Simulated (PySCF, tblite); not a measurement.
# C₅H₆BFO₂: geometry, infrared bands and NMR shifts

Aim: predict the infrared bands and NMR shifts of C₅H₆BFO₂ (`OB(O)C#C/C=C/CF`).

The runs use tblite 0.8.0 and PySCF 2.14.0, with density-fitted response routines of our own; the level of theory stands in each step. All values are computed, except where a source is named. Atoms count from 0, in the outputs and in this text.

## 1. Starting geometry

15 atoms, charge 0, multiplicity 1; geometry from: force field or distance geometry start.

Bonds of the start (Å): O0–B1 1.46, B1–O2 1.50, B1–C3 1.55, C3–C4 1.21, C4–C5 1.44, C5–C6 1.32, C6–C7 1.49, C7–F8 1.38, O0–H9 0.97, O2–H10 1.01, C5–H11 1.09, C6–H12 1.08, C7–H13 1.12, C7–H14 1.12.

## 2. Relaxing the molecule with GFN2-xTB

Job settings and geometry (Å):

```
{"job": {"kind": "relax", "xc": "GFN2-xTB", "basis": "xTB"}, "charge": 0, "multiplicity": 1}
O      3.709400     0.472700    -1.361300
B      2.949500    -0.660000    -0.832400
O      3.790000    -1.563500     0.022300
C      1.504500    -0.318000    -0.378000
C      0.373900    -0.065600    -0.020500
C     -0.979700     0.238700     0.367000
C     -1.994500    -0.512900    -0.018100
C     -3.338600    -0.098200     0.463800
F     -4.197300     0.170800    -0.577300
H      4.659000     0.383800    -1.179000
H      3.625800    -1.187000     0.943000
H     -1.136100     1.111000     1.001400
H     -1.847200    -1.391500    -0.635200
H     -3.820400    -0.899600     1.077600
H     -3.302600     0.821500     1.104800
```

On the command line:

```bash
> OMP_NUM_THREADS=1 python probes_run.py task.json out
```

This one command runs all jobs of the session in turn.

The log of the run:

```text
step      E/eV     max force
  0    -756.66787    3.936
  1    -757.09842    2.663
  2    -757.18952    5.527
  3    -757.40590    2.099
  4    -757.46723    0.871
  5    -757.51848    0.744
  6    -757.58390    0.695
  7    -757.62475    0.661
  8    -757.70134    1.065
  9    -757.76581    0.850
 10    -757.83432    0.669
 11    -757.87502    1.166
 12    -757.91073    0.905
 13    -757.94491    0.822
 14    -757.98409    0.641
 15    -758.00169    0.502
 16    -758.01905    0.262
 17    -758.02618    0.207
 18    -758.02975    0.269
 19    -758.03217    0.143
 20    -758.03435    0.129
 21    -758.03586    0.097
 22    -758.03696    0.087
 23    -758.03808    0.087
 24    -758.03932    0.090
 25    -758.04052    0.085
 26    -758.04162    0.069
 27    -758.04252    0.060
 28    -758.04327    0.063
 29    -758.04405    0.077
 30    -758.04502    0.095
 31    -758.04618    0.095
 32    -758.04728    0.083
 33    -758.04814    0.094
 34    -758.04894    0.085
 35    -758.04993    0.097
 36    -758.05093    0.089
 37    -758.05167    0.069
 38    -758.05226    0.069
 39    -758.05297    0.080
 40    -758.05412    0.109
 41    -758.05570    0.117
 42    -758.05726    0.107
 43    -758.05841    0.102
 44    -758.05926    0.092
 45    -758.06025    0.104
 46    -758.06135    0.112
 47    -758.06235    0.078
 48    -758.06302    0.065
 49    -758.06350    0.066
 50    -758.06409    0.057
 51    -758.06467    0.066
 52    -758.06512    0.055
 53    -758.06549    0.045
 54    -758.06587    0.051
 55    -758.06625    0.043
 56    -758.06655    0.036
 57    -758.06675    0.034
 58    -758.06690    0.032
 59    -758.06708    0.038
 60    -758.06731    0.040
 61    -758.06750    0.027
 62    -758.06761    0.024
 63    -758.06765    0.019
 64    -758.06766    0.011
 65    -758.06768    0.009
```

Step by step: (not every step is listed)

```tsv
step	energy from step 0 (eV)	largest force (eV/Å)
0	0.0000	3.9360
1	-0.4306	2.6629
2	-0.5217	5.5275
3	-0.7380	2.0995
4	-0.7994	0.8712
5	-0.8506	0.7443
6	-0.9160	0.6952
7	-0.9569	0.6615
8	-1.0335	1.0653
13	-1.2770	0.8222
18	-1.3619	0.2693
23	-1.3702	0.0875
28	-1.3754	0.0630
33	-1.3803	0.0940
38	-1.3844	0.0688
43	-1.3905	0.1022
48	-1.3952	0.0649
53	-1.3976	0.0452
58	-1.3990	0.0324
60	-1.3994	0.0405
61	-1.3996	0.0271
62	-1.3997	0.0240
63	-1.3998	0.0191
64	-1.3998	0.0114
65	-1.3998	0.0094
```

Close pairs (by a distance rule), those that changed most:

```tsv
bond	before (Å)	after (Å)	change (Å)
B1–O2	1.501	1.364	-0.137
O0–B1	1.463	1.347	-0.116
O2–H10	1.008	0.955	-0.053
C4–C5	1.440	1.408	-0.033
C7–H14	1.122	1.095	-0.027
C7–H13	1.119	1.099	-0.020
B1–C3	1.553	1.534	-0.019
O0–H9	0.971	0.957	-0.014
```

The final coordinates are the input of the step that follows.

## 3. Infrared spectrum with GFN2-xTB

Job settings and geometry (Å):

```
{"job": {"kind": "ir", "xc": "GFN2-xTB", "basis": "xTB"}, "charge": 0, "multiplicity": 1}
O      3.625408     0.359341    -1.506593
B      3.055087    -0.348879    -0.513324
O      3.799803    -1.286113     0.140321
C      1.588604    -0.077758    -0.155350
C      0.430554     0.101284     0.145359
C     -0.913130     0.335842     0.493574
C     -1.926588    -0.392817     0.030140
C     -3.350619    -0.163430     0.410384
F     -4.157011    -0.157785    -0.706455
H      4.538877     0.124887    -1.672077
H      3.361326    -1.769241     0.837258
H     -1.082659     1.156149     1.181400
H     -1.753777    -1.201119    -0.666235
H     -3.725068    -0.976933     1.047354
H     -3.495221     0.798906     0.912331
```

The log of the run:

```text
mode    cm-1     km/mol
  1     -11.2      1.44
  2      52.8      1.29
  3      65.6      2.16
  4      68.2      1.54
  5     135.5      4.38
  6     177.7      0.39
  7     285.1      8.61
  8     315.3      2.71
  9     380.1      5.45
 10     433.6     18.28
 11     457.6      7.72
 12     514.8      4.59
 13     532.8     43.01
 14     555.3     47.58
 15     625.9    313.45
 16     674.7     19.53
 17     739.9      0.95
 18     931.2     14.29
 19     944.8    150.49
 20     949.6    153.47
 21     983.0     35.06
 22    1013.0     73.22
 23    1078.4     47.87
 24    1110.8     97.15
 25    1184.2     15.96
 26    1228.5    102.20
 27    1249.6    337.95
 28    1266.6     46.92
 29    1305.2    378.89
 30    1325.0     95.60
 31    1430.2      0.84
 32    1678.2      1.50
 33    2291.6     56.84
 34    2895.6     31.37
 35    2947.0     28.94
 36    3033.6     24.31
 37    3088.0     24.56
 38    3623.2     25.39
 39    3668.1     12.85
```

Which atoms move in the most intense modes:

```tsv
cm⁻¹	km/mol	atoms
626	313.4	H9 67 %, B1 15 %, O0 11 %
945	150.5	H9 50 %, H10 24 %, O2 15 %
950	153.5	H10 52 %, O0 20 %
1111	97.2	C6 26 %, C7 26 %
1228	102.2	H13 36 %, H12 19 %, H11 13 %, B1 12 %
1250	337.9	B1 46 %, H12 14 %
1305	378.9	B1 42 %, H14 15 %, H13 11 %
1325	95.6	H14 29 %, B1 18 %, C7 14 %, H13 13 %
```

## 4. NMR shieldings: PBE0/pcSseg-1

The job, as its differences from that of step 3:

```diff
@@ -1,2 +1,2 @@
-{"job": {"kind": "ir", "xc": "GFN2-xTB", "basis": "xTB"}, "charge": 0, "multiplicity": 1}
+{"job": {"kind": "nmr", "xc": "PBE0", "basis": "pcSseg-1"}, "charge": 0, "multiplicity": 1}
 O      3.625408     0.359341    -1.506593
```

With the program's defaults for keys left out, this is: GIAO PBE0/pcSseg-1 NMR shielding, non-relativistic, gas phase.

The log of the run:

```text
coarse grid: 13496 points
cycle   1  E = -468.5045296641  dE =  1.379e+00  |g| = 9.615e-01  |ddm| = 3.879e+00
cycle   2  E = -468.3629818505  dE =  1.415e-01  |g| = 1.328e+00  |ddm| = 1.607e+00
cycle   3  E = -468.6657380052  dE = -3.028e-01  |g| = 1.466e-01  |ddm| = 1.022e+00
cycle   4  E = -468.6690653630  dE = -3.327e-03  |g| = 9.527e-02  |ddm| = 1.852e-01
cycle   5  E = -468.6712194968  dE = -2.154e-03  |g| = 2.305e-02  |ddm| = 7.555e-02
cycle   6  E = -468.6713470499  dE = -1.276e-04  |g| = 3.958e-03  |ddm| = 2.341e-02
cycle   7  E = -468.6713496803  dE = -2.630e-06  |g| = 1.835e-03  |ddm| = 3.970e-03
final grid: 133504 points
cycle   8  E = -468.7509303542  dE = -4.532e-05  |g| = 8.918e-03  |ddm| = 6.141e-02
cycle   9  E = -468.7509141700  dE =  1.618e-05  |g| = 1.284e-02  |ddm| = 1.840e-02
cycle  10  E = -468.7509467915  dE = -3.262e-05  |g| = 1.372e-03  |ddm| = 1.016e-02
cycle  11  E = -468.7509472250  dE = -4.335e-07  |g| = 4.851e-04  |ddm| = 1.519e-03
cycle  12  E = -468.7509472739  dE = -4.888e-08  |g| = 1.887e-04  |ddm| = 4.713e-04
cycle  13  E = -468.7509472809  dE = -7.024e-09  |g| = 8.479e-05  |ddm| = 1.882e-04
cycle  14  E = -468.7509472827  dE = -1.744e-09  |g| = 1.391e-05  |ddm| = 7.111e-05
cycle  15  E = -468.7509472827  dE = -4.388e-11  |g| = 2.597e-06  |ddm| = 1.492e-05
converged SCF energy = -468.7509472827

GIAO shielding tensors (ppm)
atom      isotropic    diamagn.    paramagn.     s11        s22        s33       span
  0 O      214.387     384.691    -170.304    107.207    253.813    282.142    174.935
  1 B       80.910     196.360    -115.450     64.470     81.442     96.819     32.349
  2 O      205.159     385.362    -180.203     85.367    261.697    268.414    183.047
  3 C       86.266     262.511    -176.244     17.273     22.011    219.515    202.242
  4 C       82.448     258.535    -176.088    -16.410     -6.361    270.113    286.523
  5 C       68.475     265.014    -196.538    -34.399     83.483    156.342    190.741
  6 C       36.828     256.495    -219.666    -82.461     45.510    147.436    229.897
  7 C       99.473     242.143    -142.670     67.705     83.302    147.412     79.707
  8 F      414.138     467.481     -53.343    380.610    404.964    456.840     76.230
  9 H       27.496      27.589      -0.093     21.882     23.425     37.181     15.299
 10 H       27.387      33.795      -6.409     21.829     24.542     35.790     13.961
 11 H       25.880      32.718      -6.838     23.131     25.687     28.821      5.691
 12 H       24.985      33.232      -8.247     21.484     24.334     29.137      7.653
 13 H       26.234      26.557      -0.323     22.378     26.831     29.494      7.116
 14 H       26.686      27.593      -0.908     22.945     27.170     29.941      6.996
```

Wall time 60 s (1 thread of Arm Neoverse N1, shared host); peak memory 0.81 GiB.

Shifts follow as δ = σ(reference) − σ, with reference shieldings (ppm) from runs at the same level and on the same kind of geometry: ¹H TMS 31.72, ¹³C TMS 186.9, ¹⁹F CFCl3 170.9, ¹⁷O H2O 336.1, ¹¹B BF3·OEt2 100.1. The references are single molecules in the gas phase, so shifts against H2O, NH3, PH3, H3PO4 or CFCl3 are not on the usual liquid scales and can be off by tens of ppm. Atoms listed in one row are averaged.

```tsv
atoms	environment	σ (ppm)	δ (ppm)	δ scaled to CDCl3
C6	alkene CH	36.8	150.1	144.6
C5	alkene CH	68.5	118.4	113.7
C4	alkyne carbon	82.4	104.5	100.1
C3	alkyne carbon	86.3	100.7	96.3
C7	allylic sp3 CH2 bonded to F	99.5	87.5	83.4
H12	hydrogen on an alkene CH	24.98	6.73	6.45
H11	hydrogen on an alkene CH	25.88	5.84	5.61
H13, H14	hydrogen on an allylic sp3 CH2 bonded to F	26.46	5.26	5.06
H9, H10	hydrogen on an oxygen bonded to B	27.44	4.28	–
O0, O2	oxygen bonded to B, H	209.8	126.3	–
B1	boron bonded to C, 2 O	80.9	19.2	–
F8	fluorine on an sp3 carbon	414.1	-243.2	–
```

The scaled column applies a straight-line fit of computed shieldings to shifts measured in CDCl3, and one for carbons that bear F (root-mean-square error 0.16 ppm for H, 1.9 ppm for C).

The run also stored atomic charges by several schemes (e):

```tsv
atoms	Mulliken	IAO	Hirshfeld	ESP fit
O0, O2	-0.40	-0.54	-0.26	-0.68
B1	0.50	0.49	0.25	0.78
C3	-0.20	-0.19	-0.13	-0.42
C4	0.08	0.00	-0.03	0.11
C5	-0.26	-0.16	-0.03	-0.25
C6	-0.20	-0.13	-0.03	-0.11
C7	0.22	0.04	0.03	0.11
F8	-0.34	-0.33	-0.13	-0.23
```

Mayer bond orders: O0–B1 1.29, B1–O2 1.21, B1–C3 0.97, C3–C4 2.38, C4–C5 1.19, C5–C6 1.81, C6–C7 1.04, C7–F8 0.88.

The fields below are evaluated on a grid from the run's orbitals.

Frontier orbitals at PBE0/pcSseg-1, with the share of their density that lies nearest to each atom:

```tsv
orbital	energy (eV)	lies on
HOMO	-7.24	C3 30 %; C6 24 %; C4 18 %
LUMO	-1.28	C6 27 %; C3, C5 about 19 % each; C4 9 %
```

ELF in a plane through or near 8 of the atoms.

Values, 10 rows by 14 columns:
```
0.00 0.00 0.00 0.00 0.00 0.00 0.00 0.00 0.00 0.00 0.00 0.00 0.00 0.00
0.00 0.00 0.00 0.00 0.00 0.00 0.00 0.00 0.00 0.00 0.00 0.00 0.00 0.00
0.00 0.00 0.01 0.11 0.84 0.00 0.00 0.00 0.00 0.00 0.06 0.01 0.00 0.00
0.00 0.00 0.40 0.75 0.87 0.01 0.21 0.01 0.34 0.04 0.99 0.96 0.00 0.00
0.00 0.00 0.41 0.79 0.57 0.63 0.78 0.28 0.71 0.67 0.95 0.59 0.00 0.00
0.00 0.00 0.10 0.20 0.50 0.76 0.86 0.60 0.75 0.76 0.13 0.15 0.00 0.00
0.00 0.00 0.93 0.59 0.59 0.29 0.59 0.17 0.68 0.23 0.19 0.45 0.00 0.00
0.00 0.00 0.16 0.63 0.63 0.01 0.11 0.01 0.18 0.02 0.02 0.03 0.00 0.00
0.00 0.00 0.00 0.06 0.04 0.00 0.00 0.00 0.00 0.00 0.00 0.00 0.00 0.00
0.00 0.00 0.00 0.00 0.00 0.00 0.00 0.00 0.00 0.00 0.00 0.00 0.00 0.00
```
The map spans 14.6 Å across and 9.0 Å up, centred on the molecule. Atoms in the plane (x, y in Å): O0 (-3.8, -1.2), B1 (-3.1, -0.1), O2 (-3.8, 1.1), C6 (1.9, 0.0), C7 (3.4, 0.0), H9 (-4.7, -1.1), H10 (-3.3, 1.9), H13 (3.8, 1.1).

On the surface of density 0.002 e/bohr³ the electrostatic potential runs from -1.43 V near O0 to 2.29 V near H10.

## 5. What came out

| quantity | value |
| --- | --- |
| strongest single infrared mode (GFN2-xTB) | 1305 cm⁻¹, 379 km/mol |
| zero-point energy (GFN2-xTB) | 64.7 kcal/mol |
| ¹³C shifts against TMS (PBE0/pcSseg-1) | 150.1, 118.4, 104.5, 100.7, 87.5 ppm |
| ¹H shifts against TMS (PBE0/pcSseg-1, means over atoms taken as alike) | 6.73, 5.84, 5.26, 4.28 ppm |
| ¹⁷O shifts against H2O (PBE0/pcSseg-1, means over atoms taken as alike) | 126.3 ppm |
| ¹¹B shifts against BF3·OEt2 (PBE0/pcSseg-1) | 19.2 ppm |
| ¹⁹F shifts against CFCl3 (PBE0/pcSseg-1) | -243.2 ppm |
| surface potential, least and greatest | -1.43 V and 2.29 V |

Over 65 steps the energy fell by 1.400 eV; of the close pairs, B1–O2 changed most, 1.501 to 1.364 Å. The lowest mode is slightly imaginary (11i cm⁻¹), a soft motion within the noise of the Hessian, so the minimum is not strictly shown. The strongest single mode, at 1305 cm⁻¹, has its largest shares on B1, H14 and H13 (the list is cut at 3 atoms). GFN2-xTB is a fitted tight-binding method: band positions and strengths are rough. Its intensities can rank the bands wrongly. At PBE0/pcSseg-1: The largest span, 287 ppm, is at C4, where the paramagnetic term is -176 ppm. At PBE0/pcSseg-1, counted by nearest atom on the grid, the HOMO lies on C3 30 %; C6 24 %, the LUMO on C6 27 %; C3, C5 about 19 % each.
